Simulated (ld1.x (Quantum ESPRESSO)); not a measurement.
**Ac: generating and testing a PAW potential**

Do these settings give a usable potential? It is generated, then checked for transferability, scattering, ghosts and hardness.

Program: ld1.x (Quantum ESPRESSO) 7.5. Reference atom: LDA (PW92), scalar-relativistic, spherical and spin-unpolarised. All values are calculated.

### 1 Starting point

The settings as typed:

* element: actinium (Ac, Z = 89)
* type: PAW
* frozen core: [Xe] 4f14 5d10
* valence charge: 11
* reference configuration: 5f0 6s2 6p6 6d1 7s1 7p1
* partial waves: 6s (bound): rcut 2.00, rcutus 2.35 bohr; 7s (bound): rcut 2.00, rcutus 2.35 bohr; 6p (bound): rcut 3.45, rcutus 3.75 bohr; 7p (bound): rcut 3.45, rcutus 3.75 bohr; 6d (bound): rcut 2.10, rcutus 2.80 bohr; 6d channel at 0.15 Ry: rcut 2.10, rcutus 2.80 bohr; 5f (bound, empty): rcut 1.55, rcutus 2.05 bohr; 5f channel at 0.35 Ry: rcut 1.55, rcutus 2.05 bohr
* local potential: all-electron potential smoothed inside 1.75 bohr (lloc = -1)
* core correction: Bessel-smoothed model core inside 1.35 bohr
* augmentation charge: BESSEL, radius 1.15 bohr

An earlier all-electron run gives the scale for the radii.

All-electron outer shells of the reference configuration (LDA (PW92), scalar-relativistic, ld1.x):

```csv
shell,level (eV),outermost node (bohr),outermost maximum (bohr)
5p,-176.44,0.43,0.75
5d,-81.51,0.45,0.86
6s,-42.14,0.83,1.45
6p,-21.52,0.95,1.75
7s,-4.86,1.89,3.67
6d,-3.34,1.17,2.62
7p,-1.85,2.38,5.07
5f,-1.33,0.47,1.25
```

### 2 Generating the potential

Ac.in

```
 &input
   title='Ac', zed=89., rel=1, dft='PW', iswitch=3,
   config='[Rn] 5f0 6d1 7s1 7p1',
   nld=4, rlderiv=4.05, eminld=-5.0, emaxld=5.0, deld=0.02
 /
 &inputp
   pseudotype=3, lpaw=.true., tm=.true., lloc=-1, rcloc=1.75,
   nlcc=.true., new_core_ps=.true., rcore=1.35,
   which_augfun='BESSEL', rmatch_augfun=1.15,
   file_pseudopw='Ac.UPF', file_wfcaegen='ae.wfc', file_wfcncgen='nc.wfc', file_beta='beta', file_chi='chi', file_wfcusgen='us.wfc'
 /
8
6S  1  0   2.00   0.00  2.00  2.35  0.0
7S  2  0   1.00   0.00  2.00  2.35  0.0
6P  2  1   6.00   0.00  3.45  3.75  0.0
7P  3  1   1.00   0.00  3.45  3.75  0.0
6D  3  2   1.00   0.00  2.10  2.80  0.0
6D  3  2   0.00   0.15  2.10  2.80  0.0
5F  4  3   0.00   0.00  1.55  2.05  0.0
5F  4  3   0.00   0.35  1.55  2.05  0.0
 &test
   configts(1)='5f0 6s2 6p6 6d1 7s1 7p1'
 /
```

Started as:

```
$ ld1.x < Ac.in > Ac.out
```

Output in Ac.out (without the banner and most projector matrices):

```text
     Program LD1 v.7.5
     --------------------------- All-electron run ----------------------------

     Ac
     scalar relativistic calculation

     atomic number is 89.00
     dft =PW   lsd =0 sic =0 latt =0  beta=0.20 tr2=1.0E-14
     Exchange-correlation= PW
                           (   1   4   0   0   0   0   0)
     mesh =1289 r(mesh) = 100.62127 a.u. xmin = -7.00 dx = 0.01250
     1 Ry =  13.60569312 eV, c = 137.03599908

     n l     nl                  e(Ry)          e(Ha)          e(eV)
     1 0     1S 1( 2.00)     -7867.6863     -3933.8431   -107045.3254
     2 0     2S 1( 2.00)     -1452.6039      -726.3020    -19763.6829
     2 1     2P 1( 6.00)     -1219.7399      -609.8699    -16595.4067
     3 0     3S 1( 2.00)      -362.2796      -181.1398     -4929.0653
     3 1     3P 1( 6.00)      -297.1069      -148.5534     -4042.3450
     4 0     4S 1( 2.00)       -90.0254       -45.0127     -1224.8581
     4 1     4P 1( 6.00)       -68.7153       -34.3576      -934.9187
     3 2     3D 1(10.00)      -237.7298      -118.8649     -3234.4782
     5 0     5S 1( 2.00)       -19.4188        -9.7094      -264.2062
     5 1     5P 1( 6.00)       -12.9680        -6.4840      -176.4381
     4 2     4D 1(10.00)       -46.3283       -23.1641      -630.3285
     6 0     6S 1( 2.00)        -3.0972        -1.5486       -42.1396
     5 2     5D 1(10.00)        -5.9908        -2.9954       -81.5091
     4 3     4F 1(14.00)       -22.2254       -11.1127      -302.3924
     6 1     6P 1( 6.00)        -1.5820        -0.7910       -21.5243
     5 3     5F 1( 0.00)        -0.0977        -0.0488        -1.3289
     6 2     6D 1( 1.00)        -0.2454        -0.1227        -3.3382
     7 0     7S 1( 1.00)        -0.3575        -0.1788        -4.8642
     7 1     7P 1( 1.00)        -0.1357        -0.0678        -1.8461

     final scf error:  7.3E-15 reached in  35 iterations

     Etot =  -51381.402286 Ry,  -25690.701143 Ha, -699079.591732 eV

     Ekin =   59686.149449 Ry,   29843.074725 Ha,  812071.433101 eV
     Encl = -129465.347018 Ry,  -64732.673509 Ha,-1761465.781587 eV
     Eh   =   19261.348004 Ry,    9630.674002 Ha,  262063.990071 eV
     Exc  =    -863.552721 Ry,    -431.776360 Ha,  -11749.233317 eV

     normalization and overlap integrals

     s(1S/1S) =  1.000000  <r> =   0.0143  <r2> =    0.0003  r(max) =   0.0086
     s(2S/2S) =  1.000000  <r> =   0.0602  <r2> =    0.0043  r(max) =   0.0510
     s(2P/2P) =  1.000000  <r> =   0.0556  <r2> =    0.0038  r(max) =   0.0428
     s(3S/3S) =  1.000000  <r> =   0.1553  <r2> =    0.0276  r(max) =   0.1439
     s(3P/3P) =  1.000000  <r> =   0.1588  <r2> =    0.0293  r(max) =   0.1457
     s(4S/4S) =  1.000000  <r> =   0.3378  <r2> =    0.1288  r(max) =   0.3203
     s(4P/4P) =  1.000000  <r> =   0.3628  <r2> =    0.1494  r(max) =   0.3409
     s(3D/3D) =  1.000000  <r> =   0.1443  <r2> =    0.0243  r(max) =   0.1193
     s(5S/5S) =  1.000000  <r> =   0.7135  <r2> =    0.5691  r(max) =   0.6696
     s(5P/5P) =  1.000000  <r> =   0.8046  <r2> =    0.7267  r(max) =   0.7493
     s(4D/4D) =  1.000000  <r> =   0.3776  <r2> =    0.1641  r(max) =   0.3452
     s(6S/6S) =  1.000000  <r> =   1.5956  <r2> =    2.8441  r(max) =   1.4533
     s(5D/5D) =  1.000000  <r> =   0.9611  <r2> =    1.0506  r(max) =   0.8597
     s(4F/4F) =  1.000000  <r> =   0.3788  <r2> =    0.1688  r(max) =   0.3009
     s(6P/6P) =  1.000000  <r> =   1.9692  <r2> =    4.3655  r(max) =   1.7531
     s(5F/5F) =  1.000000  <r> =   2.0237  <r2> =    5.6204  r(max) =   1.2509
     s(6D/6D) =  1.000000  <r> =   3.3869  <r2> =   13.5481  r(max) =   2.6153
     s(7S/7S) =  1.000000  <r> =   4.2074  <r2> =   19.9480  r(max) =   3.6651
     s(7P/7P) =  1.000000  <r> =   5.9978  <r2> =   40.7946  r(max) =   5.0727

     ------------------------ End of All-electron run ------------------------

     --------------------- Generating PAW atomic setup --------------------

      Generating local potential from pseudized AE potential:
      Matching radius rcloc =   1.7500

      Local pseudo, rcloc= 1.753 Estimated cut-off energy=     8.07 Ry

      Computing core charge for nlcc:

       r > 1.37 : true rho core
      Core charge pseudized with two Bessel functions
      Integrated core pseudo-charge :  21.94
      Wfc-us  6S rcutus= 2.366  Estimated cut-off energy=     9.76 Ry
      Wfc-us  7S rcutus= 2.366  Estimated cut-off energy=    19.19 Ry
      Wfc-us  6P rcutus= 3.711  Estimated cut-off energy=     6.47 Ry
      Wfc-us  7P rcutus= 3.711  Estimated cut-off energy=    12.10 Ry
      Wfc-us  6D rcutus= 2.819  Estimated cut-off energy=    14.08 Ry
      Wfc-us  6D rcutus= 2.819  Estimated cut-off energy=    14.94 Ry
      Wfc-us  5F rcutus= 2.037  Estimated cut-off energy=    37.70 Ry
      Wfc-us  5F rcutus= 2.037  Estimated cut-off energy=    40.30 Ry

     Required augmentation: BESSEL   radius:    1.150000
     Suggested rho cutoff for augmentation: 114.79 Ry

     Estimated PAW energy = -911.267916 Ryd

     The PAW screened D coefficients
    14.09925     5.89299     0.00000     0.00000     0.00000     0.00000
     0.00000     0.00000
     5.89299     2.50344     0.00000     0.00000     0.00000     0.00000
     0.00000     0.00000
     0.00000     0.00000    -0.09505     1.71839     0.00000     0.00000
     0.00000     0.00000
     0.00000     0.00000     1.71839     2.43639     0.00000     0.00000
     0.00000     0.00000
     0.00000     0.00000     0.00000     0.00000     0.41676     0.36209
     0.00000     0.00000
     0.00000     0.00000     0.00000     0.00000     0.36209     0.31616
     0.00000     0.00000
     0.00000     0.00000     0.00000     0.00000     0.00000     0.00000
    -0.53239    -0.32717
     0.00000     0.00000     0.00000     0.00000     0.00000     0.00000
    -0.32717    -0.19526

     The PAW descreened D coefficients (US)
    -2.37999    -1.08403     0.00000     0.00000     0.00000     0.00000
     0.00000     0.00000
    -1.08403    -0.55046     0.00000     0.00000     0.00000     0.00000
     0.00000     0.00000
     0.00000     0.00000     8.41048    -3.71153     0.00000     0.00000
     0.00000     0.00000
     0.00000     0.00000    -3.71153    -6.91637     0.00000     0.00000
     0.00000     0.00000
     0.00000     0.00000     0.00000     0.00000    -0.28733    -0.22171
     0.00000     0.00000
     0.00000     0.00000     0.00000     0.00000    -0.22171    -0.16771
     0.00000     0.00000
     0.00000     0.00000     0.00000     0.00000     0.00000     0.00000
     4.05293     2.87974
     0.00000     0.00000     0.00000     0.00000     0.00000     0.00000
     2.87974     2.04921

     ------------------- End of pseudopotential generation -------------------

     [... the all-electron block is printed once more ...]


     Computing logarithmic derivative in   4.02544
     Computing logarithmic derivative in   4.02544
     Computing the partial wave expansion
     R is outside the sphere for l=    0 j= 0.00
     R is outside the sphere for l=    0 j= 0.00
     R is outside the sphere for l=    1 j= 0.00
     R is outside the sphere for l=    1 j= 0.00
     R is outside the sphere for l=    2 j= 0.00
     R is outside the sphere for l=    2 j= 0.00
     R is outside the sphere for l=    3 j= 0.00
     R is outside the sphere for l=    3 j= 0.00

     ---------------------- Testing the pseudopotential ----------------------

     Ac
     scalar relativistic calculation

     atomic number is 89.00   valence charge is 11.00
     dft = SLA  PW   NOGX NOGC   lsd =0 sic =0 latt =0  beta=0.20 tr2=1.0E-14
     mesh =1289 r(mesh) = 100.62127 xmin = -7.00 dx = 0.01250

     n l     nl             e AE (Ry)        e PS (Ry)    De AE-PS (Ry)
     4 3     5F   1( 0.00)       -0.09767       -0.09724       -0.00043
     1 0     6S   1( 2.00)       -3.09720       -3.09643       -0.00077
     2 1     6P   1( 6.00)       -1.58201       -1.58182       -0.00019
     3 2     6D   1( 1.00)       -0.24535       -0.24526       -0.00010
     2 0     7S   1( 1.00)       -0.35751       -0.35750       -0.00002
     3 1     7P   1( 1.00)       -0.13569       -0.13556       -0.00013

     eps = 8.6E-16  iter = 41

     Etot =  -51381.402286 Ry,  -25690.701143 Ha, -699079.591732 eV
     Etotps =  -911.267913 Ry,    -455.633956 Ha,  -12398.431571 eV

     Ekin =     123.057815 Ry,      61.528908 Ha,    1674.286869 eV
     Encl =    -215.848465 Ry,    -107.924232 Ha,   -2936.767972 eV
     Ehrt =      45.077742 Ry,      22.538871 Ha,     613.313921 eV
     Ecxc =    -863.555005 Ry,    -431.777502 Ha,  -11749.264391 eV
     (Ecc =     -50.372004 Ry,     -25.186002 Ha,    -685.346029 eV)

     ---------------------- End of pseudopotential test ----------------------
```

Run time: 1.6 s. Hardware: 1 thread of Neoverse-V2, shared host. This counts the later configuration tests of the new file too.

All-electron and pseudo partial waves u(r) = r·R(r), from the program's wave files:

```
r (bohr)    7s AE    7s PS    7p AE    7p PS
   0.188  -0.0386  -0.1719   0.0154   0.0296
   0.375  -0.0029  -0.3208   0.0330   0.1127
   0.562   0.1817  -0.4295  -0.1131   0.2354
   0.750   0.0664  -0.4875  -0.1012   0.3779
   0.938  -0.1308  -0.4912   0.0051   0.5161
   1.125  -0.2566  -0.4463   0.1131   0.6267
   1.312  -0.2827  -0.3634   0.1836   0.6934
   1.500  -0.2303  -0.2546   0.2100   0.7061
   1.688  -0.1308  -0.1329   0.1993   0.6632
   1.875  -0.0116  -0.0089   0.1621   0.5722
   2.062   0.1095   0.1110   0.1085   0.4466
   2.250   0.2220   0.2221   0.0458   0.3020
   2.438   0.3193   0.3193  -0.0200   0.1559
   2.625   0.3989   0.3989  -0.0846   0.0226
   2.812   0.4611   0.4611  -0.1457  -0.0899
   3.000   0.5074   0.5074  -0.2022  -0.1792
   3.188   0.5391   0.5391  -0.2529  -0.2463
   3.375   0.5581   0.5581  -0.2973  -0.2964
   3.562   0.5667   0.5667  -0.3357  -0.3357
   3.750   0.5667   0.5667  -0.3684  -0.3684
   3.938   0.5596   0.5596  -0.3955  -0.3955
   4.125   0.5470   0.5470  -0.4173  -0.4173
   4.312   0.5302   0.5302  -0.4344  -0.4344
   4.500   0.5101   0.5101  -0.4471  -0.4471
   4.688   0.4876   0.4876  -0.4558  -0.4558
   4.875   0.4637   0.4637  -0.4610  -0.4610
```

### 3 Testing the new file in other configurations

Ac.test.in

```
 &input
   title='Ac', zed=89., rel=1, dft='PW', iswitch=2,
   config='[Rn] 5f0 6d1 7s1 7p1'
 /
 &test
   file_pseudo='Ac.UPF', nconf=10,
   configts(1)='5f0 6s2 6p6 6d1 7s1 7p1',
   configts(2)='5f0 6s2 6p6 6d1 7s2 7p0',
   configts(3)='5f0 6s2 6p6 6d1 7s1 7p0',
   configts(4)='5f0 6s2 6p6 6d1 7s0 7p0',
   configts(5)='5f0 6s2 6p6 6d1 7s1.5 7p0',
   configts(6)='5f1 6s2 6p6 6d1 7s0 7p0',
   configts(7)='5f0 6s2 6p6 6d2 7s1 7p0',
   configts(8)='5f0 6s2 6p6 6d2 7s0 7p0',
   configts(9)='5f0 6s2 6p6 6d1 7s1 7p1', lsdts(9)=1,
   configts(10)='5f0 6s2 6p6 6d1 7s2 7p0', lsdts(10)=1
 /
```

Started as:

```
$ ld1.x < Ac.test.in > Ac.test.out
```

Ac.test.out, the pseudopotential blocks:

```text
     ---------------------- Testing the pseudopotential ----------------------

     Ac
     scalar relativistic calculation

     atomic number is 89.00   valence charge is 11.00
     dft =SLA  PW   NOGX NOGC   lsd =0 sic =0 latt =0  beta=0.20 tr2=1.0E-14
     mesh =1289 r(mesh) = 100.62127 xmin = -7.00 dx = 0.01250

     n l     nl             e AE (Ry)        e PS (Ry)    De AE-PS (Ry)
     4 3     5F   1( 0.00)       -0.09767       -0.09724       -0.00044
     1 0     6S   1( 2.00)       -3.09720       -3.09643       -0.00078
     2 1     6P   1( 6.00)       -1.58201       -1.58182       -0.00019
     3 2     6D   1( 1.00)       -0.24535       -0.24526       -0.00010
     2 0     7S   1( 1.00)       -0.35751       -0.35750       -0.00002
     3 1     7P   1( 1.00)       -0.13569       -0.13556       -0.00013

     eps = 1.8E-15  iter = 33

     Etot =  -51381.402286 Ry,  -25690.701143 Ha, -699079.591735 eV
     Etotps =  -911.267914 Ry,    -455.633957 Ha,  -12398.431587 eV

     Ekin =     123.057860 Ry,      61.528930 Ha,    1674.287477 eV
     Encl =    -215.848514 Ry,    -107.924257 Ha,   -2936.768641 eV
     Ehrt =      45.077752 Ry,      22.538876 Ha,     613.314063 eV
     Ecxc =    -863.555012 Ry,    -431.777506 Ha,  -11749.264485 eV
     (Ecc =     -50.372004 Ry,     -25.186002 Ha,    -685.346029 eV)

     ---------------------- End of pseudopotential test ----------------------
```

9 tests gave no usable energy difference (5f0 6s2 6p6 6d1 7s2 7p0; 5f0 6s2 6p6 6d1 7s1 7p0; 5f0 6s2 6p6 6d1 7s0 7p0; 5f0 6s2 6p6 6d1 7s1.5 7p0; others); the test run stopped with "negative rho".

### 4 Scattering by logarithmic derivatives

Taken from the files of the generation run. The phase is arctan(r·u′/u) with u = r·R, unwrapped, with energies in Ry. A pole is an energy at which the radial function vanishes at the test radius. The pseudo phase is shifted by a multiple of π to meet the all-electron one at the reference energy. Levels narrower than the energy grid can be missing from the poles. Where the grid stepped over a known ghost or core level, its pole and its step of π were put in at the level's energy. Left out: p, where the overlap operator is not positive , so their phases aren't trusted. The last column is the largest difference on the grid between −1 and +1 Ry.

| channel | radius (bohr) | reference (Ry) | poles AE | poles PS | window around the reference with phases within 0.05 rad (Ry) | largest difference near zero (rad) |
| --- | --- | --- | --- | --- | --- | --- |
| s | 4.03 | -0.36 | -3.08, 0.60, 4.77 | -3.08, -2.47, 0.60, 4.51 | -2.5 to 2.1 | 0.001 |
| d | 4.03 | -0.25 | 0.12, 3.22 | 0.12, 3.06 | below 3.6 | 0.001 |
| f | 4.03 | -0.10 | -0.03, 2.10 | -0.03, 2.10 | below 3.5 | 0.003 |

Phases (rad) along the scan:

```
E (Ry)    f AE    f PS    s AE    s PS
 -5.00   1.462   1.462   1.451   4.593
 -4.48   1.456   1.456   1.443   4.585
 -3.96   1.449   1.449   1.433   4.574
 -3.44   1.440   1.440   1.417   4.559
 -2.92   1.430   1.430  -1.726   1.415
 -2.40   1.416   1.416  -1.757  -1.757
 -1.88   1.398   1.398  -1.795  -1.795
 -1.36   1.370   1.370  -1.867  -1.867
 -0.84   1.322   1.322  -2.083  -2.083
 -0.32   1.153   1.153  -3.753  -3.752
  0.20  -1.850  -1.850  -4.584  -4.584
  0.72  -2.478  -2.477  -4.737  -4.738
  1.24  -4.322  -4.322  -4.833  -4.835
  1.76  -4.633  -4.633  -4.969  -4.979
  2.28  -4.747  -4.747  -5.510  -5.636
  2.80  -4.849  -4.851  -7.365  -7.444
  3.32  -5.085  -5.099  -7.680  -7.706
  3.84  -7.026  -7.106  -7.774  -7.792
  4.36  -7.659  -7.673  -7.824  -7.842
  4.88  -7.774  -7.782  -7.861  -7.883
```

### 5 Cutoff and ghost test in a Bessel basis

A separate test, outside the generator: the pseudo-atom's Hamiltonian at the reference potential is diagonalised in spherical Bessel functions j_l(qr) that vanish at 20 bohr, with q² up to the cutoff.

No cutoffs are read. The overlap operator is not positive in p (lowest eigenvalue -0.533), so the test is not defined there. Ghost test: ghost state, bound below the all-electron valence or empty levels of the same l: s at -33.6 eV (p not tested).

### 6 Results

| quantity | value |
| --- | --- |
| cutoffs | not determined |
| bound ghosts | s at -33.59 eV |
| largest miss of a reference level | 10 meV (6s) |
| configuration tests | no usable energy difference |
| largest phase difference near zero energy, channels read | 0.003 rad |
| lowest eigenvalue of the overlap (Bessel basis) | -0.533 (p) |

What this shows: It has a bound ghost (s), a state that the atom doesn't have, and that rules the file out. The overlap operator is not positive definite in p, so a plane-wave run would break down once the basis is large enough. The test run broke off, so later configurations gave nothing; no test gave an energy difference. No cutoffs are read. Near zero energy the phases of the channels with partial waves that could be evaluated agree within 0.003 rad. The pseudo curves have a pole with no partner nearby in the atom's: s at -2.47 Ry. These are tests on the free atom; a crystal test is still owed.
